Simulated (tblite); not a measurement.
# C6H9FO2: the cost of one run

Computed with tblite 0.8.0 and PySCF 2.14.0, with density-fitted response routines of our own, on a single molecule, in the gas phase or a continuum. Atoms are numbered from 0 throughout.

## 1. Starting geometry

18 atoms, charge 0, multiplicity 1; geometry from: force field or distance geometry start.

Bonds of the start (Å): F0–C1 1.37, C1–C2 1.50, C2–C3 1.52, C3–C4 1.50, C1–C5 1.52, C5–O6 1.41, O6–C7 1.38, C7–O8 1.38, O8–C1 1.41, C4–C2 1.50, C2–H9 1.11, C3–H10 1.11, C3–H11 1.13, C4–H12 1.10, C4–H13 1.11, C5–H14 1.09, C5–H15 1.11, C7–H16 1.12, C7–H17 1.08.

## 2. Optimising the geometry with GFN2-xTB

What the job is given:

```
{"job": {"kind": "relax", "xc": "GFN2-xTB", "basis": "xTB"}, "charge": 0, "multiplicity": 1}
F     -0.250800    -0.530800    -1.950800
C      0.304900    -0.101300    -0.778200
C     -0.691800     0.409900     0.214300
C     -1.751000    -0.602500     0.604500
C     -2.129100     0.633200    -0.150700
C      1.213900    -1.150200    -0.152900
O      1.860300    -0.326300     0.798700
C      1.979600     0.907000     0.186800
O      1.277900     0.898700    -0.996000
H     -0.267900     1.033600     1.033700
H     -2.044500    -0.673900     1.677000
H     -1.716000    -1.582900     0.042100
H     -2.420900     0.449800    -1.198200
H     -2.717300     1.385600     0.405300
H      1.951800    -1.517600    -0.873000
H      0.677400    -1.983300     0.341800
H      3.061800     1.043700    -0.050200
H      1.653100     1.713800     0.834200
```

Started as:

```
OMP_NUM_THREADS=1 python probes_run.py task.json out
```

This one command runs all jobs of the session in turn.

Q: Estimate the wall time and peak memory of this first job on 1 thread of Arm Neoverse N1, shared host.

About 1.2 s, with a peak of 0.18 GiB.
